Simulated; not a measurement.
# Cd2Se3: what a guessed cell relaxes into, part 3 of 3

Aim: relax a trial structure of Cd2Se3 and see where it ends.

DFT PBE, scalar-relativistic, plane waves, PAW. The steps go on from the part before.

## Step 4: Full relaxation

The end of the coarse run is made exact in the group found at a tolerance of 0.06 Å and reduced to its primitive cell.

File input.yaml:

```yaml
crystal:
  lattice:
    - [3.9780997755, 0.0, 0.0]
    - [-1.9890498878, 3.4451354644, 0.0]
    - [0.0, 0.0, 8.8140692634]
  atoms:
    - { symbol: Cd, position: [0.6666666667, 0.3333333333, 0.8029968202] }
    - { symbol: Cd, position: [0.3333333333, 0.6666666667, 0.1970031798] }
    - { symbol: Se, position: [0.6666666667, 0.3333333333, 0.3683831847] }
    - { symbol: Se, position: [0.3333333333, 0.6666666667, 0.6316168153] }
    - { symbol: Se, position: [0.0, 0.0, 0.0] }
basis:
  ecutwfc: 420
kpoints:
  mp_grid: { grid: [12, 12, 4] }
hamiltonian:
  xc: pbe
scf:
  occupations: { method: gaussian, width: 0.1 }
output:
  forces: true
  stress: true
  eigenvalues: true
relax:
  adjacent_minimum: "off"
  f_tol: 0.01
  max_steps: 80
  cell: { stress_tol: 0.05 }
```

Command:

```console
$ dft run input.yaml --threads 1 --pin off --max-ram 2560MiB --backend cpu --events-out ev --progress --plain --runs-dir out
```

The log of the run:

```text
Warning: RAYON_NUM_THREADS=1 ignored (pool sized by the plan → 1); use --threads N
Engine: dft, x86_64-unknown-linux-gnu
Pseudopotentials: kind: paw
Pseudopotential: Cd, paw, valence charge 20, recommended cutoff 420 eV (normal), Cd.paw
Pseudopotential: Se, paw, valence charge 16, recommended cutoff 420 eV (normal), Se.paw
Functional definition: PBE
  parameter kappa = 0.804
  parameter beta = 0.06672455060314922
  exchange = pbe_x(kappa = kappa, mu = beta*pi^2/3)
  correlation = pbe_c(beta = beta)
Crystal: 5 atoms, lattice volume = 120.798 Å³
Basis set: ecut = 420 eV, 2369 PW (Γ), exchange–correlation on 54×54×120 points (8 copies of the dense FFT grid, shifted against one another)
Bands: 53, of which v1, the nominal top of the filled ones, is band 44 counted from 1 (43 counted from 0)
Symmetry: 12 space group operations
Space group: P-3m1 (ITA 164), of the structure as read, at distance tolerance 4.9e-5 Å
k-points: 69 of 576
Non-local potential: Cd, projectors of the file, l = 0: 3, l = 1: 2, l = 2: 2, l = 3: 1
Non-local potential: Se, projectors of the file, l = 0: 2, l = 1: 2, l = 2: 3, l = 3: 1
PAW form: soft (Blöchl's): semilocal exchange-correlation on the pseudo side does not see the compensation charge
PAW one-centre angular grid: Cd, 590 points (default); XC on 64 Gauss nodes
PAW one-centre angular grid: Se, 590 points (default); XC on 64 Gauss nodes
Initial density: superposition of atomic densities (neutral atoms: chi_scale 0, normalization atom), corrected by the library's trained network
Initial wavefunctions: pseudopotential atomic-orbital guess
Functional: x = pbe(κ = 0.804, μ = 0.2195149727645171), c = pbe(β = 0.06672455060314922)
SCF iter   1: F=—  HF=-32917.020816 eV  |F-HF|=—  |Δ(HF+E_count)|=         —  Δρ=1.54e-3  dr2=2.83e-3  ethr=1.77e-3  ⟨swp⟩=5.4  Hψ=12139  notcnv=0  defer=66
preconditioner: auto → LDOS  [metal: Δε(μ)=0.020 eV  Ē_g=11.610 eV  σ=0.100 eV  W_gap=0.11  n_scr=36 (ndim 8)  ℏωp=21.9 eV  f_vac=0.046  D(μ)=4.66/eV (n_scr^D=36)  β→1.0]
SCF iter   2: F=—  HF=-32917.021911 eV  |F-HF|=—  |Δ(HF+E_count)|=   1.09e-3  Δρ=6.53e-4  dr2=4.96e-4  ethr=3.21e-6  ⟨swp⟩=2.1  Hψ=6048  notcnv=0  defer=113
SCF iter   3: F=—  HF=-32917.021813 eV  |F-HF|=—  |Δ(HF+E_count)|=   9.78e-5  Δρ=2.10e-4  dr2=7.71e-5  ethr=5.63e-7  ⟨swp⟩=2.0  Hψ=5978  notcnv=0  defer=113
SCF iter   4: F=—  HF=-32917.021776 eV  |F-HF|=—  |Δ(HF+E_count)|=   3.70e-5  Δρ=7.15e-5  dr2=6.13e-6  ethr=8.76e-8  ⟨swp⟩=2.0  Hψ=4290  notcnv=0  defer=113
SCF iter   5: F=—  HF=-32917.021775 eV  |F-HF|=—  |Δ(HF+E_count)|=   7.67e-7  Δρ=1.44e-5  dr2=2.44e-7  ethr=6.96e-9  ⟨swp⟩=2.0  Hψ=4918  notcnv=0  defer=113
SCF iter   6: F=-32917.021775 eV  HF=-32917.021775 eV  |F-HF|=4.62e-8  |Δ(HF+E_count)|=   6.12e-9  Δρ=6.03e-6  dr2=6.10e-8  ethr=1.14e-10  ⟨swp⟩=8.9  Hψ=16297  notcnv=0
SCF 1 converged in 6 iterations: F = -32917.021775 eV  dr2 = 6.10e-8
relax step   1: F+E_penalty+E_count = -32917.02177521 eV  Δ(F+E_penalty+E_count) = +0.000e0 eV  max|allowed force component| = 2.630e-2 eV/Å  Δτ_max = 0.0000 Å  P = +0.217 GPa  Ω = 120.798 Å³  (6 SCF iters, dr2 threshold 1.00e-7 eV, accepted)
Crystal: 5 atoms, lattice volume = 121.379 Å³
Basis set: ecut = 420 eV, 2381 PW (Γ), exchange–correlation on 54×54×120 points (8 copies of the dense FFT grid, shifted against one another)
Initial density: handed on by an earlier stage of this run
Initial wavefunctions: those handed on with the density
iter 1 solved again at ethr=2.16e-6 eV; its pass at ethr=3.10e-3 eV (dr2=1.90e-3 eV) is discarded
SCF iter   1: F=—  HF=-32917.023625 eV  |F-HF|=—  |Δ(HF+E_count)|=         —  Δρ=1.10e-3  dr2=1.82e-3  ethr=2.16e-6  ⟨swp⟩=2.0  Hψ=16035  notcnv=0
preconditioner: auto → LDOS  [metal: Δε(μ)=0.030 eV  Ē_g=11.572 eV  σ=0.100 eV  W_gap=0.17  n_scr=36 (ndim 8)  ℏωp=21.8 eV  f_vac=0.050  D(μ)=4.79/eV (n_scr^D=36)  β→1.0]
SCF iter   2: F=—  HF=-32917.023519 eV  |F-HF|=—  |Δ(HF+E_count)|=   1.06e-4  Δρ=6.78e-4  dr2=6.56e-4  ethr=2.06e-6  ⟨swp⟩=2.0  Hψ=6244  notcnv=0
SCF iter   3: F=—  HF=-32917.023316 eV  |F-HF|=—  |Δ(HF+E_count)|=   2.03e-4  Δρ=1.55e-4  dr2=1.06e-4  ethr=7.45e-7  ⟨swp⟩=2.0  Hψ=4947  notcnv=0
SCF iter   4: F=—  HF=-32917.023305 eV  |F-HF|=—  |Δ(HF+E_count)|=   1.19e-5  Δρ=5.62e-5  dr2=1.71e-5  ethr=1.21e-7  ⟨swp⟩=1.0  Hψ=3657  notcnv=0
SCF iter   5: F=—  HF=-32917.023303 eV  |F-HF|=—  |Δ(HF+E_count)|=   2.05e-6  Δρ=1.30e-5  dr2=2.45e-7  ethr=4.66e-10  ⟨swp⟩=4.8  Hψ=16913  notcnv=0
SCF iter   6: F=-32917.023302 eV  HF=-32917.023302 eV  |F-HF|=4.21e-8  |Δ(HF+E_count)|=   1.88e-7  Δρ=5.20e-6  dr2=7.09e-8  ethr=2.78e-10  ⟨swp⟩=4.9  Hψ=13464  notcnv=0
SCF 2 converged in 6 iterations: F = -32917.023302 eV  dr2 = 7.09e-8
relax step   2: F+E_penalty+E_count = -32917.02330229 eV  Δ(F+E_penalty+E_count) = -1.527e-3 eV  max|allowed force component| = 5.184e-2 eV/Å  Δτ_max = 0.0096 Å  P = -0.080 GPa  Ω = 121.379 Å³  energy of the carried Pulay correction = -1.189e-4 eV  (6 SCF iters, dr2 threshold 4.10e-7 eV, accepted)
Crystal: 5 atoms, lattice volume = 121.458 Å³
iter 1 solved again at ethr=1.85e-6 eV; its pass at ethr=3.10e-3 eV (dr2=1.63e-3 eV) is discarded
SCF iter   1: F=—  HF=-32917.024320 eV  |F-HF|=—  |Δ(HF+E_count)|=         —  Δρ=1.07e-3  dr2=1.62e-3  ethr=1.85e-6  ⟨swp⟩=2.0  Hψ=12487  notcnv=0
preconditioner: auto → LDOS  [metal: Δε(μ)=0.027 eV  Ē_g=11.580 eV  σ=0.100 eV  W_gap=0.15  n_scr=36 (ndim 8)  ℏωp=21.8 eV  f_vac=0.050  D(μ)=4.75/eV (n_scr^D=36)  β→1.0]
SCF iter   2: F=—  HF=-32917.024196 eV  |F-HF|=—  |Δ(HF+E_count)|=   1.24e-4  Δρ=7.46e-4  dr2=8.98e-4  ethr=1.85e-6  ⟨swp⟩=2.1  Hψ=6198  notcnv=0
SCF iter   3: F=—  HF=-32917.023895 eV  |F-HF|=—  |Δ(HF+E_count)|=   3.01e-4  Δρ=9.43e-5  dr2=4.39e-5  ethr=1.02e-6  ⟨swp⟩=2.0  Hψ=5039  notcnv=0
SCF iter   4: F=—  HF=-32917.023878 eV  |F-HF|=—  |Δ(HF+E_count)|=   1.76e-5  Δρ=4.05e-5  dr2=3.88e-6  ethr=4.99e-8  ⟨swp⟩=1.3  Hψ=3950  notcnv=0
SCF iter   5: F=—  HF=-32917.023877 eV  |F-HF|=—  |Δ(HF+E_count)|=   7.00e-7  Δρ=1.36e-5  dr2=5.20e-7  ethr=4.41e-9  ⟨swp⟩=2.3  Hψ=6019  notcnv=0
SCF iter   6: F=-32917.023877 eV  HF=-32917.023877 eV  |F-HF|=5.53e-10  |Δ(HF+E_count)|=   8.04e-8  Δρ=3.60e-6  dr2=9.10e-9  ethr=1.91e-10  ⟨swp⟩=5.2  Hψ=14142  notcnv=0
SCF 3 converged in 6 iterations: F = -32917.023877 eV  dr2 = 9.10e-9
relax step   3: F+E_penalty+E_count = -32917.02387677 eV  Δ(F+E_penalty+E_count) = -5.745e-4 eV  max|allowed force component| = 2.580e-2 eV/Å  Δτ_max = 0.0131 Å  P = -0.020 GPa  Ω = 121.458 Å³  energy of the carried Pulay correction = -1.350e-4 eV  (6 SCF iters, dr2 threshold 1.68e-7 eV, accepted)
Crystal: 5 atoms, lattice volume = 121.411 Å³
iter 1 solved again at ethr=9.00e-8 eV; its pass at ethr=3.10e-3 eV (dr2=7.92e-5 eV) is discarded
SCF iter   1: F=—  HF=-32917.024022 eV  |F-HF|=—  |Δ(HF+E_count)|=         —  Δρ=2.72e-4  dr2=9.35e-5  ethr=9.00e-8  ⟨swp⟩=2.0  Hψ=14398  notcnv=0
preconditioner: auto → LDOS  [metal: Δε(μ)=0.028 eV  Ē_g=11.584 eV  σ=0.100 eV  W_gap=0.16  n_scr=36 (ndim 8)  ℏωp=21.8 eV  f_vac=0.049  D(μ)=4.75/eV (n_scr^D=36)  β→1.0]
SCF iter   2: F=—  HF=-32917.024012 eV  |F-HF|=—  |Δ(HF+E_count)|=   9.90e-6  Δρ=2.11e-4  dr2=5.67e-5  ethr=9.00e-8  ⟨swp⟩=2.0  Hψ=6563  notcnv=0
SCF iter   3: F=—  HF=-32917.023996 eV  |F-HF|=—  |Δ(HF+E_count)|=   1.60e-5  Δρ=3.00e-5  dr2=3.18e-6  ethr=6.44e-8  ⟨swp⟩=2.0  Hψ=4930  notcnv=0
SCF iter   4: F=—  HF=-32917.023980 eV  |F-HF|=—  |Δ(HF+E_count)|=   1.55e-5  Δρ=9.75e-6  dr2=6.15e-7  ethr=3.61e-9  ⟨swp⟩=1.8  Hψ=3725  notcnv=0
SCF iter   5: F=-32917.023980 eV  HF=-32917.023980 eV  |F-HF|=3.60e-8  |Δ(HF+E_count)|=   9.37e-8  Δρ=3.91e-6  dr2=1.75e-8  ethr=4.73e-11  ⟨swp⟩=3.0  Hψ=15615  notcnv=0
SCF 4 converged in 5 iterations: F = -32917.023980 eV  dr2 = 1.75e-8
relax step   4: F+E_penalty+E_count = -32917.02398032 eV  Δ(F+E_penalty+E_count) = -1.036e-4 eV  max|allowed force component| = 9.432e-3 eV/Å  Δτ_max = 0.0029 Å  P = -0.004 GPa  Ω = 121.411 Å³  energy of the carried Pulay correction = -1.254e-4 eV  (5 SCF iters, dr2 threshold 4.16e-8 eV, accepted)
Initial wavefunctions: pseudopotential atomic-orbital guess (no wavefunctions were taken with the density)
iter 1 solved again at ethr=7.72e-8 eV; its pass at ethr=3.10e-3 eV (dr2=6.79e-5 eV) is discarded
SCF iter   1: F=—  HF=-32917.021808 eV  |F-HF|=—  |Δ(HF+E_count)|=         —  Δρ=3.27e-4  dr2=2.90e-6  ethr=7.72e-8  ⟨swp⟩=3.0  Hψ=20127  notcnv=0
preconditioner: auto → LDOS  [metal: Δε(μ)=0.028 eV  Ē_g=11.584 eV  σ=0.100 eV  W_gap=0.15  n_scr=36 (ndim 8)  ℏωp=21.8 eV  f_vac=0.050  D(μ)=4.75/eV (n_scr^D=36)  β→1.0]
SCF iter   2: F=—  HF=-32917.024105 eV  |F-HF|=—  |Δ(HF+E_count)|=   2.30e-3  Δρ=8.36e-6  dr2=1.32e-7  ethr=3.30e-9  ⟨swp⟩=2.0  Hψ=5125  notcnv=0
SCF iter   3: F=—  HF=-32917.024105 eV  |F-HF|=—  |Δ(HF+E_count)|=   9.86e-8  Δρ=4.06e-6  dr2=2.34e-8  ethr=1.50e-10  ⟨swp⟩=2.0  Hψ=6199  notcnv=0
SCF iter   4: F=—  HF=-32917.024105 eV  |F-HF|=—  |Δ(HF+E_count)|=   4.10e-9  Δρ=1.37e-6  dr2=3.89e-9  ethr=2.65e-11  ⟨swp⟩=2.0  Hψ=6149  notcnv=0
SCF iter   5: F=—  HF=-32917.024105 eV  |F-HF|=—  |Δ(HF+E_count)|=  8.95e-10  Δρ=5.12e-7  dr2=5.56e-10  ethr=4.42e-12  ⟨swp⟩=2.9  Hψ=5830  notcnv=0
SCF iter   6: F=-32917.024105 eV  HF=-32917.024105 eV  |F-HF|=0.00e0  |Δ(HF+E_count)|=  7.28e-11  Δρ=1.23e-7  dr2=2.20e-11  ethr=1.00e-12  ⟨swp⟩=3.1  Hψ=14407  notcnv=0
SCF 5 converged in 6 iterations: F = -32917.024105 eV  dr2 = 2.20e-11
relax step   5: F+E_penalty+E_count = -32917.02410515 eV  Δ(F+E_penalty+E_count) = -1.248e-4 eV  max|allowed force component| = 9.347e-3 eV/Å  Δτ_max = 0.0000 Å  P = -0.004 GPa  Ω = 121.411 Å³  stress off target by 1.11e-2 GPa  SCF on the basis re-selected at this cell (its energy is not comparable with the rows above)  (6 SCF iters)
basis re-selected at this cell: Δ(F+E_penalty+E_count) = -1.248e-4 eV, ΔP = -0.001 GPa vs the last step (what re-selecting the basis moved, of the pressure what is left beyond the Pulay correction that the steps carried, after the strain that the cell walked since its last selection, with what the two solves' SCF thresholds leave and, on support functions, any second-order correction that the steps lacked; it is no measure of the basis error at this ecutwfc). This SCF's stress stands 1.11e-2 GPa from its target on what of the cell is left free (relax.cell.stress_tol is 5.00e-2 GPa) and its largest allowed force component is 9.35e-3 eV/Å (relax.f_tol is 1.00e-2 eV/Å): within both
SCF converged after 6 iterations
Free energy (F): -32917.024105 eV
Harris-Foulkes:  -32917.024105 eV  (|F-HF|=0.00e0)
Internal energy: -32917.000345 eV  (E = F + TS)
E sigma→0 (E₀):  -32917.012225 eV
Entropy (-TS):   -0.023761 eV (-4.752 meV/atom)
Fermi energy:    9.279704 eV
--- Per-component energies (eV) ---
  E_band       = -2031.035536
  E_kinetic    = 1361.176145
  E_local      = -13869.122367  (includes V_loc(G=0)·N_el)
  E_nonlocal   = -1718.597371
  E_hartree    = 6678.080770
  E_xc         = -664.073963
  E_vxc        = -735.141074  (∫ρ·V_xc dr)
  E_paw        = -13901.408580  (= ΣΔE_a)
  E_vpaw       = -425.510835  (= ΣTr[D̂ρ^β])
  E_aug_tail   = -0.001713  (compensation charges beyond the density's cutoff)
  E_ewald      = -10803.053265
  E_smearing   = -0.023761  (= −TS)
  E_closure    = 0.000000  (closes the sum)
  Σ components = -32917.024105   (vs F -32917.024105, Δ=0.00e0)
--- Forces (eV/Å), atoms counted from 1 ---
  atom   1  Cd    -0.00000000     0.00000000    -0.00934742
  atom   2  Cd     0.00000000    -0.00000000     0.00934742
  atom   3  Se     0.00000000    -0.00000000    -0.00590019
  atom   4  Se    -0.00000000     0.00000000     0.00590019
  atom   5  Se     0.00000000     0.00000000     0.00000000
  max |Σ_I F_I| component: 4.63e-18 eV/Å
--- Stress (GPa, compression-positive) ---
       -0.000707       0.000000       0.000000
        0.000000      -0.000707       0.000000
        0.000000       0.000000      -0.011126
  P = ⅓ Tr σ = -0.0042 GPa (-0.042 kbar)
--- Band table (eV; the first three rows and the last of 69) ---
  k-point 0: bands = ["-92.6923", "-92.6923", "-53.7561", "-53.7561", "-53.7560", "-53.7560", "-53.7548", "-53.7546", "-37.9543", "-37.9536", "-37.9447", "-37.9447", "-37.9428", "-37.9428", "-37.9118", "-37.9118", "-37.9115", "-37.9115", "-37.8618", "-37.8565", "-37.8565", "-37.8351", "-37.8351", "-3.9955", "-3.2178", "-2.7232", "1.1140", "1.1140", "1.1995", "1.1995", "1.2687", "1.3020", "1.3890", "1.3890", "1.4438", "1.4438", "5.0712", "5.9024", "8.6532", "8.6532", "8.7308", "8.7308", "9.3608", "9.5493", "9.5493", "10.9330", "13.2599", "13.9401", "15.5254", "15.5254", "15.8060", "16.5011", "16.5011"]
  k-point 1: bands = ["-92.6923", "-92.6923", "-53.7561", "-53.7561", "-53.7560", "-53.7560", "-53.7548", "-53.7545", "-37.9543", "-37.9536", "-37.9447", "-37.9447", "-37.9428", "-37.9428", "-37.9118", "-37.9118", "-37.9115", "-37.9115", "-37.8618", "-37.8565", "-37.8565", "-37.8351", "-37.8351", "-3.9263", "-3.4159", "-2.5758", "1.1103", "1.1103", "1.2034", "1.2034", "1.2307", "1.3239", "1.3892", "1.3892", "1.4435", "1.4435", "4.7641", "6.4976", "8.5273", "8.5273", "8.6732", "8.8994", "8.8994", "9.5074", "9.5074", "11.5400", "13.1428", "13.8576", "15.3119", "15.3119", "16.0328", "16.9370", "16.9370"]
  k-point 2: bands = ["-92.6923", "-92.6923", "-53.7561", "-53.7561", "-53.7560", "-53.7560", "-53.7548", "-53.7545", "-37.9543", "-37.9536", "-37.9447", "-37.9447", "-37.9428", "-37.9428", "-37.9118", "-37.9118", "-37.9115", "-37.9115", "-37.8618", "-37.8565", "-37.8565", "-37.8351", "-37.8351", "-3.7780", "-3.6505", "-2.4705", "1.1069", "1.1069", "1.2038", "1.2071", "1.2071", "1.3343", "1.3895", "1.3895", "1.4432", "1.4432", "4.5791", "7.3734", "7.7293", "8.4690", "8.4690", "9.0127", "9.0127", "9.4531", "9.4531", "12.0703", "13.0920", "13.6108", "15.1686", "15.1686", "16.5390", "17.1674", "17.3899"]
  k-point 68: bands = ["-92.6922", "-92.6922", "-53.7566", "-53.7565", "-53.7565", "-53.7565", "-53.7546", "-53.7546", "-37.9538", "-37.9538", "-37.9451", "-37.9438", "-37.9438", "-37.9425", "-37.9119", "-37.9115", "-37.9115", "-37.9111", "-37.8617", "-37.8565", "-37.8565", "-37.8349", "-37.8349", "-2.9573", "-2.8070", "-2.8070", "1.1417", "1.3199", "1.3199", "1.3569", "1.3926", "1.4745", "1.4745", "1.5527", "1.5527", "1.6109", "4.8587", "4.8587", "5.7423", "6.7977", "6.7977", "7.8212", "7.9899", "7.9899", "8.1640", "13.0732", "13.0732", "15.6103", "16.1124", "16.1124", "16.2285", "17.0847", "17.0847"]
--- Relaxed structure (4 steps of the walk, 4 accepted, 1 SCFs on fresh bases) ---
  F+E_penalty+E_count = -32917.02410515 eV   max|allowed force component| = 9.347e-3 eV/Å   (the final SCF, on the basis selected at the relaxed cell)
  cell:  # Å, volume = 121.4108 Å³
    - [4.00276513182471, 2.9046487382058615e-11, -1.3670885006682161e-19]
    - [-2.00138256593751, 3.466496289528244, 2.2879205144969693e-30]
    - [-3.0289870576395517e-19, -1.748786493070813e-19, 8.749968512184584]
  atoms:
    - { symbol: Cd, position: [0.6666666666666666, 0.3333333333333333, 0.8027203267023942] }
    - { symbol: Cd, position: [0.3333333333333333, 0.6666666666666666, 0.19727967329760568] }
    - { symbol: Se, position: [0.6666666666666666, 0.3333333333333333, 0.3681310828398249] }
    - { symbol: Se, position: [0.3333333333333333, 0.6666666666666666, 0.6318689171601751] }
    - { symbol: Se, position: [1.275142406174417e-35, 1.1180575999324857e-35, -7.872520281546519e-20] }
```

It took 81 s on 1 thread of Intel Xeon Platinum 8488C (Sapphire Rapids), shared host; peak memory 0.66 GiB.

The steps of the relaxation:

```csv
step,E - E(step 1) (eV/cell),largest force component (eV/Å),pressure (GPa),volume (Å³)
1,0.0000,0.0263,0.22,120.80
2,-0.0015,0.0518,-0.08,121.38
3,-0.0021,0.0258,-0.02,121.46
4,-0.0022,0.0094,0.00,121.41
5,-0.0023,0.0093,0.00,121.41
```

Step 1 is the start. Step 5 repeats the geometry before it on a plane-wave basis chosen anew for that cell, so its energy need not be comparable with the rows above.

|  | before | after | change |
| --- | --- | --- | --- |
| a (Å) | 3.978 | 4.003 | +0.6 % |
| b (Å) | 3.978 | 4.003 | +0.6 % |
| c (Å) | 8.814 | 8.750 | -0.7 % |
| volume (Å³/atom) | 24.16 | 24.28 | +0.5 % |
| shortest distance (Å) | 2.749 | 2.752 | +0.1 % |
| space group (0.01 Å) | P-3m1 | P-3m1 | same |

The run keeps the 12 symmetry operations of the start, so it could not have lowered the symmetry.

## Step 5: Results

The summary covers parts 1 to 3. Changes of volume or cell count from the first structure of part 1.

```
                              quantity                                                                       value
symmetry at the end (tolerance 0.05 Å)                                                 space group P-3m1 (No. 164)
                     conventional cell  a = 4.003 Å, b = 4.003 Å, c = 8.750 Å, α = 90.00°, β = 90.00°, γ = 120.00°
                                volume                                                               24.28 Å³/atom
              energy over the elements                                                               -0.17 eV/atom
                       gap on the mesh                                                                none (metal)
```

In words: The space group P-3m1 (No. 164) is kept, and the volume per atom grows by 6.1 % from the first guess. A negative formation energy is needed for stability but isn't enough; other structures and compounds were not set against it here. No finished test with a distortion of lower symmetry is shown, so the end may be a saddle point. Spin polarisation is off in the runs that give these values; a magnetic solution could lie lower.
